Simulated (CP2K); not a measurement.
# C12H9NO2Te (SMILES c1coc(COc2cc3cnccc3[te]2)c1) at PM6

What is the vertical singlet–triplet gap of C12H9NO2Te at PM6? 

Program for the calculation: CP2K 2026.2.

2 further runs of the same task are left out: 2 set aside as unsound or not needed.

## (1) The system as given

The species is C12H9NO2Te (25 atoms), meant as a singlet with charge 0. SMILES: `c1coc(COc2cc3cnccc3[te]2)c1`. Geometry: a GFN2-xTB relaxation, a rough one for these elements and not checked as a minimum. This is one conformer, not always the lowest.

Some bond lengths: C1–C2 1.359 Å, C2–O3 1.344 Å, O3–C4 1.351 Å, C4–C5 1.495 Å, C5–O6 1.420 Å, O6–C7 1.350 Å, C7–C8 1.344 Å, C8–C9 1.432 Å, C9–C10 1.397 Å, C10–N11 1.315 Å, N11–C12 1.325 Å, C12–C13 1.386 Å, C9–C14 1.406 Å, C13–C14 1.383 Å, C7–Te15 2.104 Å, C14–Te15 2.106 Å. Some angles: C1–C2–O3 110.7°, C2–C1–C16 105.9°, C2–O3–C4 107.1°, O3–C4–C5 118.6°, O3–C4–C16 110.1°, C5–C4–C16 131.3°, C4–C5–O6 112.4°, C5–O6–C7 117.7°, O6–C7–C8 130.5°, O6–C7–Te15 114.8°.

## (2) Energy and gradient at PM6

The input, molecule.xyz:

```xyz
25

C     -3.312310     1.165250     1.241920
C     -3.106720     1.765910     0.040320
O     -2.674190     0.874860    -0.867890
C     -2.605140    -0.323850    -0.248390
C     -2.125620    -1.505140    -1.028640
O     -1.066520    -2.190790    -0.377360
C      0.102600    -1.535580    -0.219110
C      0.484450    -0.317650    -0.638870
C      1.818840     0.085140    -0.310300
C      2.404080     1.306100    -0.655940
N      3.635900     1.640690    -0.338560
C      4.367760     0.774960     0.347710
C      3.906710    -0.467850     0.753330
C      2.611320    -0.818440     0.419750
Te     1.569490    -2.596270     0.853670
C     -2.986080    -0.200120     1.055140
H     -3.652150     1.627410     2.145420
H     -3.225750     2.779300    -0.287220
H     -1.815480    -1.176830    -2.028380
H     -2.914660    -2.257620    -1.123500
H     -0.151670     0.349450    -1.196570
H      1.842150     2.042690    -1.216500
H      5.373370     1.096760     0.582780
H      4.544010    -1.136460     1.311790
H     -3.024380    -0.981930     1.785390
```

The input, cp2k_ase.py:

```python
import numpy as np
from ase.io import read
from ase.calculators.cp2k import CP2K

atoms = read("molecule.xyz")
atoms.set_cell([21.0, 17.4, 16.2])
atoms.center()
inp = """
&FORCE_EVAL
  METHOD QS
  &DFT
    CHARGE 0
    MULTIPLICITY 1
    # Quickstep
    &QS
      METHOD PM6
      EPS_DEFAULT 1.0E-10
      &SE
        &COULOMB
          CUTOFF [angstrom] 50
          RC_RANGE [angstrom] 0
        &END COULOMB
        &EXCHANGE
          CUTOFF [angstrom] 50
          RC_RANGE [angstrom] 0
        &END EXCHANGE
      &END SE
    &END QS
    # no periodic images
    &POISSON
      PERIODIC NONE
      POISSON_SOLVER ANALYTIC
    &END POISSON
    # SCF settings
    &SCF
      SCF_GUESS ATOMIC
      EPS_SCF 1.0E-07
      MAX_SCF 80
      ADDED_MOS 2
      &DIAGONALIZATION
        ALGORITHM STANDARD
      &END DIAGONALIZATION
      &MIXING
        METHOD DIRECT_P_MIXING
        ALPHA 0.4
      &END MIXING
    &END SCF
    &PRINT
      &MOMENTS
        PERIODIC F
        REFERENCE COM
        MAX_MOMENT 1
      &END MOMENTS
      &MO ON
        ENERGIES T
        OCCUPATION_NUMBERS T
        NDIGITS 6
        &EACH
          QS_SCF 0
        &END EACH
        ADD_LAST NUMERIC
      &END MO
      &HIRSHFELD OFF
      &END HIRSHFELD
    &END PRINT
  &END DFT
  # structure
  &SUBSYS
  &END SUBSYS
&END FORCE_EVAL
"""
cp2k = CP2K(command="cp2k.psmp -s", label="job", inp=inp, basis_set=None, basis_set_file=None, potential_file=None, pseudo_potential=None, xc=None, cutoff=None, max_scf=None, charge=None, uks=False,
            force_eval_method=None, print_level="LOW", poisson_solver=None, stress_tensor=False)
atoms.calc = cp2k
print("E / eV:", round(atoms.get_potential_energy(), 6))
forces = atoms.get_forces()
print(np.array2string(forces, precision=5, suppress_small=True))
print("largest force / (eV/A): %.4f" % np.linalg.norm(forces, axis=1).max())
```

The run is started by

```console
$ OMP_NUM_THREADS=1 python cp2k_ase.py
```

Standard output:

```text
E / eV: -2654.066013
[[-0.48515  0.42638  1.39479]
 [-0.64349  2.33692  0.62433]
 [ 0.78395  0.59845 -3.22461]
 [ 0.46503 -2.54034  0.35747]
 [-0.99228  1.31316 -0.58681]
 [ 0.05912 -0.63436  0.34792]
 [ 0.12948 -0.75874  0.38837]
 [-0.60555  0.57878 -0.56682]
 [ 0.03165 -0.14375  0.08174]
 [-1.79331  0.44169 -0.89914]
 [ 0.856    2.04112 -0.62667]
 [ 1.66222 -0.55424  0.89969]
 [ 0.31988 -0.68109  0.44095]
 [-0.25132 -1.06688  0.40226]
 [ 0.36696 -0.27256  0.26483]
 [-0.13418 -1.00542  1.06896]
 [-0.03611 -0.01456  0.17446]
 [ 0.07558 -0.06601 -0.2505 ]
 [ 0.15936 -0.0369  -0.43671]
 [-0.1901  -0.43261  0.06768]
 [-0.18237  0.22202 -0.12865]
 [-0.35325  0.34308 -0.29465]
 [ 0.54396  0.11173  0.15756]
 [ 0.24494 -0.15145  0.16604]
 [-0.03102 -0.0544   0.17749]]
largest force / (eV/A): 3.3721
```

job.out:

```text
CP2K| version string:                                       CP2K version 2026.2
 CP2K| Input file name                                                   job.inp

 GLOBAL| Basis set file name                                           BASIS_SET
 GLOBAL| Potential file name                                           POTENTIAL
 GLOBAL| Coordinate file name                                      __STD_INPUT__
 GLOBAL| Method name                                                        CP2K
 GLOBAL| Project name                                                        job
 GLOBAL| Run type                                                   ENERGY_FORCE
 GLOBAL| FFT library                                                       FFTW3
 GLOBAL| Diagonalization library                                       ScaLAPACK
 GLOBAL| Global print level                                                  LOW
 GLOBAL| Total number of message passing processes                             1
 GLOBAL| Number of threads for this process                                    1
 GLOBAL| CPU model name                                 Intel(R) Xeon(R) 6975P-C

 GENERATE|  Preliminary Number of Bonds generated:                             0
 GENERATE|  Achieved consistency in connectivity generation.

 *** WARNING in qs_kind_types.F:2264 :: Information provided in the input ***
[... 5 lines left out ...]
 *** WARNING in qs_kind_types.F:2264 :: Information provided in the input ***
[... 5 lines left out ...]
 *** WARNING in qs_kind_types.F:2264 :: Information provided in the input ***
[... 88 lines left out ...]
  *** SCF run converged in    30 steps ***
[... 9 lines left out ...]
  Heat of formation [kcal/mol]:                                17.87622563638054
[... 14 lines left out ...]
 SE_DIPOLE| Moment [a.u.]           0.74929171       0.39407462      -0.04422431
[... 1 line left out ...]
 SE_DIPOLE| Derivative [a.u.]       0.00000000       0.00000000       0.00000000
[... 27 lines left out ...]
 -------------------------------------------------------------------------------
```

Wall time 1.7 s (1 thread of Intel Xeon 6975P-C (Granite Rapids), shared host); peak memory 0.19 GiB.

## (3) The triplet

molecule.xyz is that of step 2.

The input, run.py:

```python
import numpy as np
from ase.io import read
from ase.calculators.cp2k import CP2K

atoms = read("molecule.xyz")
atoms.set_cell([21.0, 17.4, 16.2])
atoms.center()
cp2k_input = """
&FORCE_EVAL
   METHOD Quickstep
   &DFT
      MULTIPLICITY 3
      SPIN_POLARIZED T
      &QS
         METHOD PM6
         EPS_DEFAULT 1.0E-10
         &SE
            &COULOMB
               CUTOFF [angstrom] 50
               RC_RANGE [angstrom] 0
            &END COULOMB
            &EXCHANGE
               CUTOFF [angstrom] 50
               RC_RANGE [angstrom] 0
            &END EXCHANGE
         &END SE
      &END QS
      &POISSON
         PERIODIC NONE
         POISSON_SOLVER ANALYTIC
      &END POISSON
      &SCF
         SCF_GUESS ATOMIC
         EPS_SCF 1.0E-07
         MAX_SCF 150
         ADDED_MOS 2
         &DIAGONALIZATION
            ALGORITHM STANDARD
         &END DIAGONALIZATION
         &MIXING
            METHOD DIRECT_P_MIXING
            ALPHA 0.4
         &END MIXING
      &END SCF
      &PRINT
         &MOMENTS
            PERIODIC F
            REFERENCE COM
            MAX_MOMENT 1
         &END MOMENTS
         &MO ON
            ENERGIES T
            OCCUPATION_NUMBERS T
            NDIGITS 6
            &EACH
               QS_SCF 0
            &END EACH
            ADD_LAST NUMERIC
         &END MO
         &HIRSHFELD OFF
         &END HIRSHFELD
      &END PRINT
   &END DFT
   &SUBSYS
   &END SUBSYS
&END FORCE_EVAL
"""
cp2k = CP2K(command="cp2k.psmp -s", label="run", inp=cp2k_input, basis_set=None, basis_set_file=None, potential_file=None, pseudo_potential=None, xc=None, cutoff=None, max_scf=None, charge=None, uks=False,
            force_eval_method=None, print_level="LOW", poisson_solver=None, stress_tensor=False)
atoms.calc = cp2k
e = atoms.get_potential_energy()
f = atoms.get_forces()
print(f"energy = {e:.6f} eV")
print("forces (eV/angstrom):")
for s, v in zip(atoms.get_chemical_symbols(), f):
    print(f"{s:2s} {v[0]:10.5f} {v[1]:10.5f} {v[2]:10.5f}")
```

The run is started by

```console
$ OMP_NUM_THREADS=1 python run.py
```

Standard output:

```text
energy = -2652.203484 eV
forces (eV/angstrom):
C    -0.48839    0.44689    1.40242
C    -0.65382    2.36369    0.63280
O     0.77561    0.56723   -3.20495
C     0.45201   -2.51146    0.35120
C    -0.95537    1.22390   -0.60380
O     0.81908   -0.33151    0.53943
C    -1.11856    0.19397   -0.60388
C    -0.83558    0.43953   -0.58483
C     0.01017   -0.11226    0.05811
C    -1.88740    0.46474   -0.94861
N     1.02252    2.00683   -0.54605
C     1.69765   -0.29593    0.79127
C     0.10382   -1.03783    0.52643
C    -0.64245   -0.97960    0.20504
Te    1.55450   -1.33908    1.24169
C    -0.12962   -1.01632    1.07792
H    -0.03376   -0.01985    0.16042
H     0.07841   -0.07767   -0.24413
H     0.15695   -0.02818   -0.41712
H    -0.19464   -0.39205    0.05992
H    -0.11891    0.21137   -0.09055
H    -0.34847    0.33726   -0.29000
H     0.52569    0.10663    0.15338
H     0.24217   -0.17733    0.17807
H    -0.03161   -0.04295    0.15581
```

run.out:

```text
CP2K| version string:                                       CP2K version 2026.2
 CP2K| Input file name                                                   run.inp

 GLOBAL| Basis set file name                                           BASIS_SET
 GLOBAL| Potential file name                                           POTENTIAL
 GLOBAL| Coordinate file name                                      __STD_INPUT__
 GLOBAL| Method name                                                        CP2K
 GLOBAL| Project name                                                        run
 GLOBAL| Run type                                                   ENERGY_FORCE
 GLOBAL| FFT library                                                       FFTW3
 GLOBAL| Diagonalization library                                       ScaLAPACK
 GLOBAL| Global print level                                                  LOW
 GLOBAL| Total number of message passing processes                             1
 GLOBAL| Number of threads for this process                                    1
 GLOBAL| CPU model name                                 Intel(R) Xeon(R) 6975P-C

 GENERATE|  Preliminary Number of Bonds generated:                             0
 GENERATE|  Achieved consistency in connectivity generation.

 *** WARNING in qs_kind_types.F:2264 :: Information provided in the input ***
[... 5 lines left out ...]
 *** WARNING in qs_kind_types.F:2264 :: Information provided in the input ***
[... 5 lines left out ...]
 *** WARNING in qs_kind_types.F:2264 :: Information provided in the input ***
[... 164 lines left out ...]
  *** SCF run converged in   101 steps ***
[... 9 lines left out ...]
  Heat of formation [kcal/mol]:                                60.82716530643564
[... 26 lines left out ...]
 SE_DIPOLE| Moment [a.u.]           0.39062143       0.83791482      -0.28995542
[... 1 line left out ...]
 SE_DIPOLE| Derivative [a.u.]       0.00000000       0.00000000       0.00000000
[... 27 lines left out ...]
 -------------------------------------------------------------------------------
```

Run time: 2 s. Hardware: 1 thread of Intel Xeon 6975P-C (Granite Rapids), shared host; peak memory 0.19 GiB.

## (4) Summary of results

At PM6:

| quantity | value |
| --- | --- |
| singlet: total energy | -97.53514 Eh |
| singlet: dipole moment | 2.15 D |
| singlet: HOMO energy | -8.72 eV |
| singlet: LUMO energy | -0.69 eV |
| singlet: HOMO–LUMO gap | 8.03 eV |
| singlet: heat of formation | 17.9 kcal/mol |
| triplet: total energy | -97.46669 Eh |
| triplet: dipole moment | 2.46 D |
| triplet: HOMO energy (highest over α and β) | -7.17 eV |
| triplet: LUMO energy (lowest over α and β) | -2.71 eV |
| triplet: heat of formation | 60.8 kcal/mol |
| vertical energy of the triplet above the singlet | 1.863 eV |

What this shows: At this shape the triplet lies 1.86 eV (180 kJ/mol) above the singlet.
